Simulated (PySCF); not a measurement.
# C₄H₁₂Si: NMR shieldings, part 2 of 2

PySCF 2.14.0. Atoms count from 0. The steps go on from the part before.

### Step 6. NMR shieldings: PBE0/x2c-SVPall-2c Si:us-x2c-SVPall-2c in dichloromethane, spin–orbit

Job settings and geometry (Å):

```
{"job": {"xc": "PBE0", "basis": {"default": "x2c-SVPall-2c", "Si": "us-x2c-SVPall-2c"}, "rel": "so", "solvent": "dichloromethane", "kind": "hnmr"}, "charge": 0, "multiplicity": 1}
C     -0.406572    -1.213421    -1.419378
Si    -0.001168    -0.000673    -0.001754
C      0.008130     1.785545    -0.675355
C     -1.319794    -0.154927     1.370252
C      1.716091    -0.415535     0.721562
H     -1.379676    -1.003559    -1.853159
H     -0.418731    -2.241638    -1.070248
H      0.327027    -1.147965    -2.217335
H      0.242457     2.501867     0.106393
H     -0.958122     2.057909    -1.089187
H      0.746490     1.907664    -1.462097
H     -2.312057     0.075313     0.994143
H     -1.350945    -1.160472     1.779082
H     -1.116988     0.525824     2.191677
H      1.746276    -1.426357     1.117085
H      2.493128    -0.336762    -0.032799
H      1.977455     0.259220     1.531210
```

Level: PBE0/x2c-SVPall-2c Si:us-x2c-SVPall-2c GIAO NMR shielding, X2C with spin-orbit coupling, screened-nuclear two-electron part, Gaussian nuclei, IEF-PCM dichloromethane.

The program printed:

```text
spin-free SCF
coarse grid: 13408 points
cycle   1  E = -449.2010415634  dE = -1.984e-02  |g| = 5.331e-01  |ddm| = 3.715e+00
cycle   2  E = -449.1941542837  dE =  6.887e-03  |g| = 5.580e-01  |ddm| = 1.056e+00
cycle   3  E = -449.2768670137  dE = -8.271e-02  |g| = 5.449e-03  |ddm| = 5.261e-01
cycle   4  E = -449.2768779940  dE = -1.098e-05  |g| = 1.765e-03  |ddm| = 1.443e-02
cycle   5  E = -449.2768788563  dE = -8.623e-07  |g| = 5.897e-04  |ddm| = 3.137e-03
final grid: 121224 points
cycle   6  E = -449.3384508687  dE = -7.065e-05  |g| = 8.868e-03  |ddm| = 2.199e-02
cycle   7  E = -449.3384485479  dE =  2.321e-06  |g| = 9.016e-03  |ddm| = 1.582e-02
cycle   8  E = -449.3384693343  dE = -2.079e-05  |g| = 2.497e-04  |ddm| = 8.315e-03
cycle   9  E = -449.3384693480  dE = -1.379e-08  |g| = 5.178e-05  |ddm| = 2.650e-04
cycle  10  E = -449.3384693485  dE = -4.824e-10  |g| = 1.317e-05  |ddm| = 6.782e-05
converged SCF energy = -449.3384693485
two-component SCF
cycle   1  E = -449.3383575980  dE = -4.493e+02  |FDS-SDF| = 4.673e-02
cycle   2  E = -449.3385001435  dE = -1.425e-04  |FDS-SDF| = 3.095e-03
cycle   3  E = -449.3385010126  dE = -8.691e-07  |FDS-SDF| = 8.866e-05
cycle   4  E = -449.3385010190  dE = -6.458e-09  |FDS-SDF| = 2.088e-05
converged, E = -449.3385010190

Field gradients (au) and densities at the nuclei (bohr^-3)
atom        Vxx        Vyy        Vzz        centre      nuclear mean
  0 C      0.0403     0.0405    -0.0808        113.905        113.904
  1 Si    -0.0000    -0.0013     0.0014       1648.613       1648.600
  2 C      0.0406     0.0406    -0.0812        113.905        113.905
  3 C      0.0403     0.0407    -0.0810        113.905        113.905
  4 C      0.0406     0.0406    -0.0812        113.905        113.905
  5 H     -0.1638    -0.1709     0.3347          0.368          0.368
  6 H     -0.1638    -0.1709     0.3346          0.368          0.368
  7 H     -0.1638    -0.1709     0.3347          0.368          0.368
  8 H     -0.1638    -0.1709     0.3347          0.368          0.368
  9 H     -0.1638    -0.1709     0.3348          0.368          0.368
 10 H     -0.1639    -0.1710     0.3348          0.368          0.368
 11 H     -0.1639    -0.1710     0.3348          0.368          0.368
 12 H     -0.1638    -0.1709     0.3347          0.368          0.368
 13 H     -0.1638    -0.1708     0.3346          0.368          0.368
 14 H     -0.1638    -0.1709     0.3348          0.368          0.368
 15 H     -0.1639    -0.1709     0.3348          0.368          0.368
 16 H     -0.1638    -0.1709     0.3347          0.368          0.368

Core orbital energies (eV)
atom   shell        mean    spread
  1 Si 1s        -1805.313   0.000
  1 Si 2s         -144.796   0.000
  1 Si 3s          -18.020   0.000
  1 Si 2p1/2       -99.215   0.000
  1 Si 2p3/2       -98.582   0.000

Shielding tensors (ppm)
atom      isotropic    diamagn.    paramagn.     s11        s22        s33       span
  0 C       196.53      247.98      -51.46     193.58     193.67     202.33       8.75
  1 Si      364.49      874.31     -509.82     364.16     364.47     364.83       0.68
  2 C       196.49      247.99      -51.50     193.53     193.62     202.32       8.79
  3 C       196.49      247.98      -51.48     193.55     193.59     202.34       8.79
  4 C       196.49      247.98      -51.49     193.52     193.63     202.34       8.82
  5 H        31.75       31.11        0.64      27.62      29.08      38.55      10.93
  6 H        31.75       31.11        0.64      27.61      29.08      38.56      10.94
  7 H        31.75       31.12        0.63      27.62      29.09      38.55      10.93
  8 H        31.76       31.13        0.62      27.63      29.09      38.55      10.93
  9 H        31.75       31.13        0.63      27.63      29.08      38.55      10.92
 10 H        31.76       31.13        0.63      27.63      29.09      38.55      10.92
 11 H        31.76       31.12        0.63      27.62      29.08      38.56      10.94
 12 H        31.75       31.12        0.63      27.62      29.08      38.56      10.93
 13 H        31.75       31.13        0.62      27.63      29.09      38.54      10.91
 14 H        31.76       31.13        0.63      27.63      29.08      38.55      10.92
 15 H        31.76       31.13        0.63      27.62      29.09      38.56      10.93
 16 H        31.76       31.14        0.62      27.63      29.09      38.55      10.92
```

Wall time 50 s (1 thread of Arm Neoverse V1, shared host); peak memory 1.2 GiB.

In short:

| quantity | value |
| --- | --- |
| energy from spin-orbit coupling | 0.0000 Eh |

### Step 7. NMR shieldings: PBE0/x2c-SVPall-2c Si:us-x2c-SVPall-2c in dichloromethane, spin-free

Settings changed since step 6:

```diff
@@ -1,2 +1,2 @@
-{"job": {"xc": "PBE0", "basis": {"default": "x2c-SVPall-2c", "Si": "us-x2c-SVPall-2c"}, "rel": "so", "solvent": "dichloromethane", "kind": "hnmr"}, "charge": 0, "multiplicity": 1}
+{"job": {"xc": "PBE0", "basis": {"default": "x2c-SVPall-2c", "Si": "us-x2c-SVPall-2c"}, "rel": "sf", "solvent": "dichloromethane", "kind": "hnmr"}, "charge": 0, "multiplicity": 1}
 C     -0.406572    -1.213421    -1.419378
```

Level: PBE0/x2c-SVPall-2c Si:us-x2c-SVPall-2c GIAO NMR shielding, spin-free X2C, Gaussian nuclei, IEF-PCM dichloromethane.

The program printed:

```text
spin-free SCF
coarse grid: 13408 points
cycle   1  E = -449.2010415634  dE = -1.984e-02  |g| = 5.331e-01  |ddm| = 3.715e+00
cycle   2  E = -449.1941542837  dE =  6.887e-03  |g| = 5.580e-01  |ddm| = 1.056e+00
cycle   3  E = -449.2768670137  dE = -8.271e-02  |g| = 5.449e-03  |ddm| = 5.261e-01
cycle   4  E = -449.2768779940  dE = -1.098e-05  |g| = 1.765e-03  |ddm| = 1.443e-02
cycle   5  E = -449.2768788563  dE = -8.623e-07  |g| = 5.897e-04  |ddm| = 3.137e-03
final grid: 121224 points
cycle   6  E = -449.3384508687  dE = -7.065e-05  |g| = 8.868e-03  |ddm| = 2.199e-02
cycle   7  E = -449.3384485479  dE =  2.321e-06  |g| = 9.016e-03  |ddm| = 1.582e-02
cycle   8  E = -449.3384693343  dE = -2.079e-05  |g| = 2.497e-04  |ddm| = 8.315e-03
cycle   9  E = -449.3384693480  dE = -1.379e-08  |g| = 5.178e-05  |ddm| = 2.650e-04
cycle  10  E = -449.3384693485  dE = -4.824e-10  |g| = 1.317e-05  |ddm| = 6.782e-05
converged SCF energy = -449.3384693485
check of the scalar solution
cycle   1  E = -449.3384693485  dE = -4.493e+02  |FDS-SDF| = 1.317e-05
cycle   2  E = -449.3384693485  dE = -2.046e-11  |FDS-SDF| = 1.069e-05
converged, E = -449.3384693485

Field gradients (au) and densities at the nuclei (bohr^-3)
atom        Vxx        Vyy        Vzz        centre      nuclear mean
  0 C      0.0403     0.0405    -0.0808        113.905        113.904
  1 Si    -0.0000    -0.0013     0.0014       1648.614       1648.601
  2 C      0.0406     0.0406    -0.0812        113.905        113.905
  3 C      0.0403     0.0407    -0.0810        113.905        113.905
  4 C      0.0406     0.0406    -0.0812        113.905        113.905
  5 H     -0.1638    -0.1709     0.3347          0.368          0.368
  6 H     -0.1638    -0.1709     0.3346          0.368          0.368
  7 H     -0.1638    -0.1709     0.3347          0.368          0.368
  8 H     -0.1638    -0.1709     0.3347          0.368          0.368
  9 H     -0.1638    -0.1709     0.3348          0.368          0.368
 10 H     -0.1639    -0.1710     0.3348          0.368          0.368
 11 H     -0.1639    -0.1710     0.3348          0.368          0.368
 12 H     -0.1638    -0.1709     0.3347          0.368          0.368
 13 H     -0.1638    -0.1708     0.3346          0.368          0.368
 14 H     -0.1638    -0.1709     0.3348          0.368          0.368
 15 H     -0.1639    -0.1709     0.3348          0.368          0.368
 16 H     -0.1638    -0.1709     0.3347          0.368          0.368

Core orbital energies (eV)
atom   shell        mean    spread
  1 Si 1s        -1805.312   0.000
  1 Si 2s         -144.795   0.000
  1 Si 3s          -18.020   0.000
  1 Si 2p          -98.793   0.000

Shielding tensors (ppm)
atom      isotropic    diamagn.    paramagn.     s11        s22        s33       span
  0 C       196.52      248.48      -51.96     193.50     193.59     202.46       8.95
  1 Si      350.51      884.65     -534.15     350.18     350.49     350.86       0.68
  2 C       196.48      248.49      -52.00     193.45     193.54     202.45       9.00
  3 C       196.48      248.47      -51.99     193.47     193.52     202.46       8.99
  4 C       196.48      248.48      -51.99     193.44     193.55     202.46       9.02
  5 H        31.75       31.11        0.64      27.62      29.08      38.55      10.93
  6 H        31.75       31.11        0.64      27.62      29.07      38.56      10.94
  7 H        31.75       31.12        0.63      27.62      29.08      38.55      10.93
  8 H        31.75       31.13        0.62      27.63      29.08      38.55      10.93
  9 H        31.75       31.12        0.63      27.63      29.07      38.55      10.92
 10 H        31.76       31.13        0.63      27.63      29.08      38.56      10.93
 11 H        31.75       31.12        0.63      27.63      29.07      38.56      10.94
 12 H        31.75       31.12        0.63      27.62      29.07      38.56      10.93
 13 H        31.75       31.13        0.62      27.63      29.08      38.54      10.91
 14 H        31.75       31.13        0.63      27.63      29.07      38.56      10.93
 15 H        31.75       31.13        0.63      27.63      29.08      38.56      10.93
 16 H        31.76       31.13        0.62      27.63      29.09      38.55      10.92
```

Run time: 23 s. Hardware: 1 thread of Arm Neoverse V1, shared host; peak memory 1.1 GiB.

### Step 8. Shieldings side by side

| run | Si1 | C4 | C2 | C3 | C0 | H7 | H16 | time |
| --- | --- | --- | --- | --- | --- | --- | --- | --- |
| step 2, PBE0/x2c-SVPall-2c Si:us-x2c-SVPall-2c, spin–orbit | 364.5 | 195.7 | 195.7 | 195.8 | 195.8 | 31.8 | 31.8 | 49 s |
| step 3, PBE0/x2c-SVPall-2c Si:us-x2c-SVPall-2c, spin-free | 350.6 | 195.7 | 195.7 | 195.7 | 195.8 | 31.8 | 31.8 | 21 s |
| step 4, PBE0/x2c-SVPall-2c Si:us-x2c-SVPall-2c in water, spin–orbit | 364.5 | 196.6 | 196.6 | 196.6 | 196.7 | 31.7 | 31.8 | 49 s |
| step 5, PBE0/x2c-SVPall-2c Si:us-x2c-SVPall-2c in water, spin-free | 350.5 | 196.6 | 196.6 | 196.6 | 196.7 | 31.7 | 31.8 | 22 s |
| step 6, PBE0/x2c-SVPall-2c Si:us-x2c-SVPall-2c in dichloromethane, spin–orbit | 364.5 | 196.5 | 196.5 | 196.5 | 196.5 | 31.8 | 31.8 | 50 s |
| step 7, PBE0/x2c-SVPall-2c Si:us-x2c-SVPall-2c in dichloromethane, spin-free | 350.5 | 196.5 | 196.5 | 196.5 | 196.5 | 31.8 | 31.8 | 23 s |

### Step 9. Results

This closing draws on all 2 parts.

```
                                                                                                       quantity                                                  value
                   energy from spin-orbit coupling (step 2, PBE0/x2c-SVPall-2c Si:us-x2c-SVPall-2c, spin–orbit)                                              0.0000 Eh
                                        shieldings (step 2, PBE0/x2c-SVPall-2c Si:us-x2c-SVPall-2c, spin–orbit)  C0 195.8, Si1 364.5, C2 195.7, C3 195.8, C4 195.7 ppm
                                         shieldings (step 3, PBE0/x2c-SVPall-2c Si:us-x2c-SVPall-2c, spin-free)  C0 195.8, Si1 350.6, C2 195.7, C3 195.7, C4 195.7 ppm
          energy from spin-orbit coupling (step 4, PBE0/x2c-SVPall-2c Si:us-x2c-SVPall-2c in water, spin–orbit)                                              0.0000 Eh
                               shieldings (step 4, PBE0/x2c-SVPall-2c Si:us-x2c-SVPall-2c in water, spin–orbit)  C0 196.7, Si1 364.5, C2 196.6, C3 196.6, C4 196.6 ppm
                                shieldings (step 5, PBE0/x2c-SVPall-2c Si:us-x2c-SVPall-2c in water, spin-free)  C0 196.7, Si1 350.5, C2 196.6, C3 196.6, C4 196.6 ppm
energy from spin-orbit coupling (step 6, PBE0/x2c-SVPall-2c Si:us-x2c-SVPall-2c in dichloromethane, spin–orbit)                                              0.0000 Eh
                     shieldings (step 6, PBE0/x2c-SVPall-2c Si:us-x2c-SVPall-2c in dichloromethane, spin–orbit)  C0 196.5, Si1 364.5, C2 196.5, C3 196.5, C4 196.5 ppm
                      shieldings (step 7, PBE0/x2c-SVPall-2c Si:us-x2c-SVPall-2c in dichloromethane, spin-free)  C0 196.5, Si1 350.5, C2 196.5, C3 196.5, C4 196.5 ppm
```

**Reading.** Si1 moves most between the runs, by 14 ppm; the labels say what changes from run to run.
